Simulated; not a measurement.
# AgClO4 (I-42m): relaxation of cell and ions in Python

What cell does AgClO4 (I-42m) relax to? The task is a relaxation of cell and ions, for AgClO4 (I-42m).

Program: an electronic-structure code, driven from Python. Level of theory: DFT PBEsol, plane waves, PAW. These are calculated values, not measurements.

## 1. Starting point

It takes space group I-42m (No. 121, tetragonal). Conventional cell: a = 4.976 Å, b = 4.976 Å, c = 6.746 Å, α = 90.00°, β = 90.00°, γ = 90.00°. Around Ag (site symmetry -42m) lie 8 O at 2.50 to 2.78 Å. Cl (site symmetry -42m) has 4 O at 1.44 Å as nearest neighbours. O (site symmetry m) has 1 Cl at 1.44 Å as nearest neighbours.

No structure file is read: the coordinates are typed or built in the script.

## 2. The script

vcrelax.py reads:

```python
"""Relax cell and ions of AgClO4."""

import json

import dft as az
from ase.data import atomic_numbers
import numpy as np
import spglib

def edges_and_angles(cell):
    cell = np.asarray(cell)
    a, b, c = np.linalg.norm(cell, axis=1)
    cosines = cell[1] @ cell[2] / (b * c), cell[0] @ cell[2] / (a * c), cell[0] @ cell[1] / (a * b)
    return (a, b, c, *np.degrees(np.arccos(cosines)))

system = (
    az.Lattice.of([-2.488, 2.488, 3.373], [2.488, -2.488, 3.373], [2.488, 2.488, -3.373])
    .atom("Ag", [0.5, 0.5, 0.0])
    .atom("Cl", [0.0, 0.0, 0.0])
    .atom("O", [0.2912, 0.2912, 0.3306])
    .atom("O", [0.7088, 0.0394, 0.0])
    .atom("O", [0.9606, 0.9606, 0.6694])
    .atom("O", [0.0394, 0.7088, 0.0])
)

# edges free, angles fixed
model = (
    system.calculation()
    .functional("pbesol")
    .basis(470)
    .kpoints(8)
    .occupations("Gaussian", width=0.15)
    .relax(force_tolerance=0.05, fix_cell=["angles"])
)
out = model.run(events_out="events.ndjson")
with open("events.ndjson") as stream:
    events = [json.loads(line) for line in stream]
steps = [e["data"] for e in events if e["event"] == "relax_step"]
data = out.report
for s in steps:
    flag = "" if s["accepted"] else "  (rejected)"
    print("step %2d  E = %.5f eV  largest force component = %.4f eV/A%s" % (s["step"], s["lagrangian_ev"], s["allowed_force_max_ev_ang"], flag))

first, last = steps[0], steps[-1]
symbols = [site.symbol for site in out.lattice.sites]
print(f"energy gained {first['lagrangian_ev'] - last['lagrangian_ev']:.4f} eV in {len(steps) - 1} steps")
for label, vectors in (("before", first["cell_ang"]), ("after", out.lattice.cell_ang)):
    print(label, "a b c (A) {:.4f} {:.4f} {:.4f}  angles {:.2f} {:.2f} {:.2f}".format(*edges_and_angles(vectors)), f" V = {abs(np.linalg.det(vectors)):.3f} A^3")
print("final stress xx yy zz (GPa, compression positive):", np.round(np.diag(data["stress_gpa"]), 3) + 0.0)

print("atom   start x y z (A)              end x y z (A)")
for symbol, a, b in zip(symbols, first["positions_ang"], last["positions_ang"]):
    print(f"{symbol:3s}", " ".join(f"{v:8.4f}" for v in a), "  ", " ".join(f"{v:8.4f}" for v in b))

fractions = [site.position_frac for site in out.lattice.sites]
numbers = [atomic_numbers[s] for s in symbols]
for tolerance in (1e-3, 1e-2, 1e-1):
    print(f"space group at {tolerance} A:", spglib.get_spacegroup((out.lattice.cell_ang, fractions, numbers), symprec=tolerance))

n_atoms = len(data["lattice"]["sites"])
print("F =", round(data["free_energy_ev"], 4), "eV for", n_atoms, "atoms")
print("E(sigma -> 0) =", round(data["energy_sigma0_ev"], 4), "eV, TS =", round(data["entropy_ts_ev"], 5), "eV")
print("closed by", data["closed_by"], "after", data["n_iterations"], "iterations")
```

## 3. What the engine is handed

The engine receives this input:

```yaml
crystal:
  lattice:
    - [-2.488, 2.488, 3.373]
    - [2.488, -2.488, 3.373]
    - [2.488, 2.488, -3.373]
  atoms:
    - { symbol: Ag, position: [0.5, 0.5, 0.0] }
    - { symbol: Cl, position: [0.0, 0.0, 0.0] }
    - { symbol: O, position: [0.2912, 0.2912, 0.3306] }
    - { symbol: O, position: [0.7088, 0.0394, 0.0] }
    - { symbol: O, position: [0.9606, 0.9606, 0.6694] }
    - { symbol: O, position: [0.0394, 0.7088, 0.0] }
basis:
  ecutwfc: 470.0
kpoints:
  mp_grid:
    grid: [8, 8, 8]
hamiltonian:
  xc: pbesol
scf:
  occupations:
    method: gaussian
    width: 0.15
relax:
  f_tol: 0.05
  cell:
    fix: [angles]
```

## 4. Running it

Command:

```bash
python vcrelax.py
```

Q: Predict the main results. Wanted: free energy; moves of the relaxation; energy gained; last largest force component; relaxed conventional cell; space group at the end.

The runs gave:

| quantity | value |
| --- | --- |
| free energy | -10816.3739 eV (-1802.7290 eV/atom) |
| moves of the relaxation | 3 |
| energy gained (ahead of the last change of basis) | 9.7 meV/atom |
| last largest force component | 0.0340 eV/Å |
| relaxed conventional cell | a = 6.707 Å, b = 6.997 Å, c = 4.823 Å, α = 90.00°, β = 133.79°, γ = 90.00° |
| space group at the end | Cm |

**Reading.** The volume shrank by 2.2 % over 3 moves, and within 0.02 Å the space group became Cm. Held cell parameters can themselves lower the symmetry. What to keep in mind:
- With fixed filling the reported Fermi level is the top filled level among the k-points of the SCF.
- Energies along a relaxation are free energies. Rows at an unchanged volume are solved on a plane-wave basis chosen afresh for that cell, so the energy jumps there and such rows are no steps of the walk.
- Edges and angles that the script prints are those of the cell as typed, here a primitive one.
- The cell relaxed to the group Cm; tensors and edges are in the axes of the typed cell.
- An opening on this mesh may only mean that it misses a point where bands touch.

Run times: two timed runs behind this (inputs of 6 atoms) took 2.4 min of wall time each, on one thread of Arm Neoverse V2. The hosts were shared, so the times are rough. The program was a development build.
